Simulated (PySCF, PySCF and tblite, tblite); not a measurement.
# C₆H₉NO₂: a path driven as rotation about a bond, and NMR exchange

How fast is rotation about a bond in C₆H₉NO₂ (`CCC(=O)N/C=C\C=O`), and when do the exchanging lines merge?

Computed with tblite 0.8.0 (tight binding) and PySCF 2.14.0 (DFT, with response routines of our own); each step states its level. Atoms count from 0 throughout.

## (1) The starting structure

18 atoms, charge 0, multiplicity 1; geometry from: force field or distance geometry start.

Bonds of the start (Å): C0–C1 1.51, C0–H10 1.09, C0–H11 1.10, C0–H9 1.10, C1–C2 1.54, C1–H12 1.08, C1–H13 1.09, C2–N4 1.37, C2–O3 1.21, C5–C6 1.35, C5–H15 1.10, C6–C7 1.48, C6–H16 1.09, C7–H17 1.10, C7–O8 1.22, N4–C5 1.37, N4–H14 1.03.

## (2) GFN2-xTB relaxation, start minimum

Job settings and geometry (Å):

```
{"job": {"xc": "GFN2-xTB", "basis": "xTB", "kind": "relax"}, "charge": 0, "multiplicity": 1}
C     -3.167800     0.022400     0.688400
C     -1.822200     0.404300     0.116100
C     -0.690900    -0.461300     0.693600
O     -0.879300    -1.345600     1.501800
N      0.535300    -0.115100     0.182000
C      1.706100    -0.734200     0.517200
C      2.904700    -0.391100     0.012200
C      3.097100     0.697400    -0.970300
O      2.173300     1.367300    -1.412700
H     -3.959800     0.661700     0.265200
H     -3.200000     0.142100     1.776000
H     -3.426700    -1.020100     0.462700
H     -1.833800     0.284300    -0.953500
H     -1.597600     1.447900     0.355800
H      0.591900     0.656000    -0.504300
H      1.624400    -1.539600     1.258200
H      3.802700    -0.914200     0.326500
H      4.133800     0.844200    -1.292100
```

Command:

```bash
$ OMP_NUM_THREADS=1 python ens_run.py task.json out
```

One launch serves the whole session.

Output:

```text
step      E/eV     max force
  0    -774.64615    1.487
  1    -774.70369    0.724
  2    -774.71600    0.370
  3    -774.72259    0.268
  4    -774.72660    0.155
  5    -774.72816    0.158
  6    -774.73029    0.146
  7    -774.73215    0.122
  8    -774.73347    0.081
  9    -774.73453    0.086
 10    -774.73534    0.075
 11    -774.73602    0.066
 12    -774.73651    0.064
 13    -774.73684    0.045
 14    -774.73711    0.046
 15    -774.73740    0.046
 16    -774.73767    0.038
 17    -774.73788    0.032
 18    -774.73802    0.025
 19    -774.73812    0.027
 20    -774.73818    0.019
 21    -774.73824    0.021
 22    -774.73832    0.024
 23    -774.73840    0.025
 24    -774.73848    0.022
 25    -774.73852    0.016
 26    -774.73854    0.010
 27    -774.73856    0.011
 28    -774.73857    0.009
 29    -774.73857    0.008
 30    -774.73858    0.006
 31    -774.73858    0.004
 32    -774.73858    0.004
 33    -774.73859    0.004
 34    -774.73859    0.003
 35    -774.73859    0.004
 36    -774.73859    0.005
 37    -774.73859    0.005
 38    -774.73860    0.005
 39    -774.73860    0.005
 40    -774.73861    0.006
 41    -774.73861    0.007
 42    -774.73862    0.008
 43    -774.73863    0.007
 44    -774.73863    0.003
 45    -774.73863    0.002
```

Gain 0.092 eV; displacement 0.04 Å root mean square.

## (3) Relaxed scan, rotation

Job settings and geometry (Å):

```
{"job": {"xc": "GFN2-xTB", "basis": "xTB", "coordinate": [["t", [6, 5, 4, 2], 0.25], ["t", [6, 5, 4, 14], 0.25], ["t", [15, 5, 4, 2], 0.25], ["t", [15, 5, 4, 14], 0.25]], "kind": "drive"}, "charge": 0, "multiplicity": 1}
C     -3.166227     0.024275     0.688732
C     -1.807331     0.407264     0.118122
C     -0.701058    -0.452196     0.687391
O     -0.846861    -1.336372     1.493117
N      0.541696    -0.117275     0.178563
C      1.693240    -0.736433     0.528205
C      2.896919    -0.385788     0.012936
C      3.037963     0.674807    -0.947541
O      2.126451     1.355622    -1.393007
H     -3.946284     0.652795     0.267594
H     -3.164940     0.138688     1.769455
H     -3.388981    -1.014849     0.461729
H     -1.802950     0.295016    -0.969117
H     -1.579094     1.452339     0.342549
H      0.659336     0.635752    -0.506747
H      1.582160    -1.534853     1.252383
H      3.784412    -0.910138     0.323806
H      4.072791     0.857664    -1.285609
```

Output:

```text
point  coordinate     E/eV
  0    -75.800     -774.69317
  1    -61.400     -774.56898
  2    -46.600     -774.39447
  3    -31.400     -774.21185
  4    -15.900     -774.06714
  5     -0.200     -773.99995
  6     15.400     -774.01669
  7     30.700     -774.08230
  8     45.400     -774.14660
  9     59.900     -774.16245
 10     74.300     -774.11392
 11     88.800     -774.01026
```

The highest point is number 5, 16.0 kcal/mol above the first.

## (4) Nudged elastic band, leg 1

Changed since step 3:

```diff
@@ -1,2 +1,2 @@
-{"job": {"xc": "GFN2-xTB", "basis": "xTB", "coordinate": [["t", [6, 5, 4, 2], 0.25], ["t", [6, 5, 4, 14], 0.25], ["t", [15, 5, 4, 2], 0.25], ["t", [15, 5, 4, 14], 0.25]], "kind": "drive"}, "charge": 0, "multiplicity": 1}
+{"job": {"xc": "GFN2-xTB", "basis": "xTB", "kind": "neb"}, "charge": 0, "multiplicity": 1}
 C     -3.166227     0.024275     0.688732
```

Output:

```text
image   E - E0 / eV
  0       0.0000
  1       0.1411
  2       0.4626
  3       0.7314
  4       0.6381
  5       0.5666
  6       0.5552
```

The highest point is number 3, 16.9 kcal/mol above the first.

## (5) Saddle search, leg 1

Job settings and geometry (Å):

```
{"job": {"xc": "GFN2-xTB", "basis": "xTB", "kind": "saddle"}, "charge": 0, "multiplicity": 1}
C     -2.898601     0.067011     0.561489
C     -1.659151     0.571353    -0.174928
C     -0.409914    -0.011873     0.454279
O     -0.096475     0.172343     1.606391
N      0.313646    -0.824137    -0.382922
C      1.604365    -1.256889    -0.020408
C      2.689970    -0.482374    -0.106649
C      2.642481     0.900500    -0.588215
O      1.728601     1.404497    -1.192781
H     -3.787859     0.579894     0.203837
H     -2.790653     0.250724     1.627177
H     -3.026567    -1.002258     0.406676
H     -1.716877     0.327734    -1.235955
H     -1.591410     1.656182    -0.071362
H      0.143527    -0.728757    -1.373929
H      1.657670    -2.255332     0.401552
H      3.646769    -0.851621     0.228152
H      3.550479     1.483003    -0.342405
```

Output:

```text
step      E/eV     max force
  0    -774.00728   0.0764
  1    -774.00029   0.1087
  2    -773.99844   0.1705
  3    -773.99904   0.2688
  4    -774.00016   0.2990
  5    -774.00177   0.2365
  6    -774.00634   0.0460
  7    -774.00906   0.0801
  8    -774.01242   0.0774
  9    -774.01563   0.0808
 10    -774.01861   0.0769
 11    -774.02160   0.0508
 12    -774.02299   0.0771
 13    -774.02395   0.0255
 14    -774.02345   0.1270
 15    -774.02429   0.0226
 16    -774.02444   0.0244
 17    -774.02447   0.0055
 18    -774.02448   0.0014
lowest wavenumbers (cm-1): -193.6 41.9 69.8 100.5 139.9 183.7
```

Point group C1; 1 imaginary mode, 194i cm⁻¹, carried by H14, O3, H15, C5. Steps downhill from it reached both ends.

## (6) Saddle search, other pyramid

Job settings and geometry (Å):

```
{"job": {"xc": "GFN2-xTB", "basis": "xTB", "kind": "saddle"}, "charge": 0, "multiplicity": 1}
C     -2.145443     0.648496    -1.293963
C     -2.049662    -0.832372    -0.931239
C     -0.618779    -1.329781    -0.976770
O     -0.199526    -2.119309    -1.789137
N      0.186340    -0.743941    -0.035069
C      1.484628    -1.231024     0.210962
C      2.588548    -0.561055    -0.129029
C      2.549636     0.713390    -0.854160
O      1.613624     1.130013    -1.489283
H     -3.185081     0.967332    -1.284036
H     -1.743967     0.817154    -2.290345
H     -1.590676     1.266671    -0.591500
H     -2.448896    -1.007454     0.069986
H     -2.625511    -1.424547    -1.642879
H     -0.265598    -0.259018     0.726594
H      1.536777    -2.163740     0.764052
H      3.561458    -0.937886     0.145880
H      3.491968     1.288870    -0.787442
```

Output:

```text
step      E/eV     max force
  0    -773.88082   0.4502
  1    -773.91850   0.3815
  2    -773.93666   0.5220
  3    -773.95711   0.3379
  4    -773.96518   1.0819
  5    -773.96335   0.4462
  6    -773.97237   0.2081
  7    -773.98010   0.2462
  8    -773.98755   0.2902
  9    -773.99461   0.3105
 10    -774.00162   0.2424
 11    -774.00993   0.2925
 12    -774.01681   0.4191
 13    -774.02372   0.2685
 14    -774.02626   0.7404
 15    -774.02695   0.0801
 16    -774.03065   0.1194
 17    -774.03313   0.2344
 18    -774.03198   0.0990
 19    -774.03344   0.1106
 20    -774.03462   0.1181
 21    -774.03556   0.0891
 22    -774.03633   0.0776
 23    -774.03675   0.0330
 24    -774.03681   0.0790
 25    -774.03685   0.0045
 26    -774.03691   0.0073
 27    -774.03691   0.0014
lowest wavenumbers (cm-1): -210.3 44.1 83.6 105.3 137.8 187.6
```

Point group C1; 1 imaginary mode, 210i cm⁻¹, carried by H14, O3, H15, C5. It was not shown to link both ends.

## (7) Shieldings, start: BP86/pcSseg-1

Job settings and geometry (Å):

```
{"job": {"kind": "nmr", "xc": "BP86", "basis": "pcSseg-1", "pop": false}, "charge": 0, "multiplicity": 1}
C     -3.166227     0.024275     0.688732
C     -1.807331     0.407264     0.118122
C     -0.701058    -0.452196     0.687391
O     -0.846861    -1.336372     1.493117
N      0.541696    -0.117275     0.178563
C      1.693240    -0.736433     0.528205
C      2.896919    -0.385788     0.012936
C      3.037963     0.674807    -0.947541
O      2.126451     1.355622    -1.393007
H     -3.946284     0.652795     0.267594
H     -3.164940     0.138688     1.769455
H     -3.388981    -1.014849     0.461729
H     -1.802950     0.295016    -0.969117
H     -1.579094     1.452339     0.342549
H      0.659336     0.635752    -0.506747
H      1.582160    -1.534853     1.252383
H      3.784412    -0.910138     0.323806
H      4.072791     0.857664    -1.285609
```

Output:

```text
coarse grid: 15336 points
cycle   1  E = -438.8297694962  dE =  1.336e+00  |g| = 1.232e+00  |ddm| = 3.883e+00
cycle   2  E = -436.7119100256  dE =  2.118e+00  |g| = 3.293e+00  |ddm| = 4.607e+00
cycle   3  E = -439.0641120469  dE = -2.352e+00  |g| = 5.151e-01  |ddm| = 4.019e+00
cycle   4  E = -439.1183962676  dE = -5.428e-02  |g| = 2.341e-01  |ddm| = 6.155e-01
cycle   5  E = -439.1268074948  dE = -8.411e-03  |g| = 1.438e-01  |ddm| = 2.926e-01
cycle   6  E = -439.1315145447  dE = -4.707e-03  |g| = 3.933e-02  |ddm| = 1.555e-01
cycle   7  E = -439.1318260885  dE = -3.115e-04  |g| = 1.582e-02  |ddm| = 3.997e-02
cycle   8  E = -439.1318724623  dE = -4.637e-05  |g| = 5.762e-03  |ddm| = 1.387e-02
cycle   9  E = -439.1318790392  dE = -6.577e-06  |g| = 1.655e-03  |ddm| = 6.161e-03
final grid: 149008 points
cycle  10  E = -439.2322611471  dE = -4.538e-05  |g| = 1.436e-02  |ddm| = 4.708e-02
cycle  11  E = -439.2319518216  dE =  3.093e-04  |g| = 4.096e-02  |ddm| = 3.996e-02
cycle  12  E = -439.2322989499  dE = -3.471e-04  |g| = 4.131e-03  |ddm| = 3.261e-02
cycle  13  E = -439.2323030575  dE = -4.108e-06  |g| = 8.909e-04  |ddm| = 3.609e-03
cycle  14  E = -439.2323031379  dE = -8.038e-08  |g| = 6.255e-04  |ddm| = 1.117e-03
cycle  15  E = -439.2323032159  dE = -7.800e-08  |g| = 7.344e-05  |ddm| = 5.676e-04
cycle  16  E = -439.2323032232  dE = -7.346e-09  |g| = 2.697e-05  |ddm| = 9.319e-05
cycle  17  E = -439.2323032172  dE =  6.028e-09  |g| = 8.797e-06  |ddm| = 2.659e-05
cycle  18  E = -439.2323032172  dE = -1.637e-11  |g| = 2.637e-06  |ddm| = 7.083e-06
converged SCF energy = -439.2323032172

GIAO shielding tensors (ppm)
atom      isotropic    diamagn.    paramagn.     s11        s22        s33       span
  0 C      172.299     242.725     -70.427    166.405    170.702    179.789     13.383
  1 C      148.647     253.158    -104.511    130.545    141.071    174.325     43.779
  2 C        9.489     250.260    -240.772    -85.687     33.725     80.428    166.115
  3 O     -119.050     401.914    -520.964   -488.594   -249.487    380.931    869.525
  4 N       82.398     334.688    -252.291    -47.263    126.526    167.929    215.193
  5 C       40.830     251.964    -211.134    -51.118     24.780    148.827    199.945
  6 C       76.372     261.626    -185.254    -18.374     97.700    149.791    168.165
  7 C      -10.008     243.502    -253.510    -94.294    -26.161     90.432    184.726
  8 O     -249.912     411.757    -661.669   -766.359   -328.192    344.813   1111.172
  9 H       30.816      26.186       4.630     26.367     28.576     37.507     11.140
 10 H       30.399      27.969       2.430     26.445     28.434     36.320      9.875
 11 H       30.402      28.225       2.177     26.448     28.434     36.323      9.875
 12 H       29.283      32.774      -3.491     24.726     29.864     33.259      8.532
 13 H       29.282      32.360      -3.078     24.725     29.862     33.259      8.535
 14 H       18.707      35.867     -17.161      8.974     19.701     27.445     18.471
 15 H       24.114      32.370      -8.256     20.488     23.847     28.006      7.517
 16 H       26.232      30.946      -4.714     24.645     25.487     28.562      3.917
 17 H       21.890      25.127      -3.238     19.240     21.919     24.509      5.269
```

Run time: 34 s. Hardware: 1 thread of Intel Xeon 6975P-C, shared host; peak memory 0.7 GiB.

This run: HOMO -6.09 eV, LUMO -2.97 eV; dipole 0.42 D.

[end of part 1 of 2]
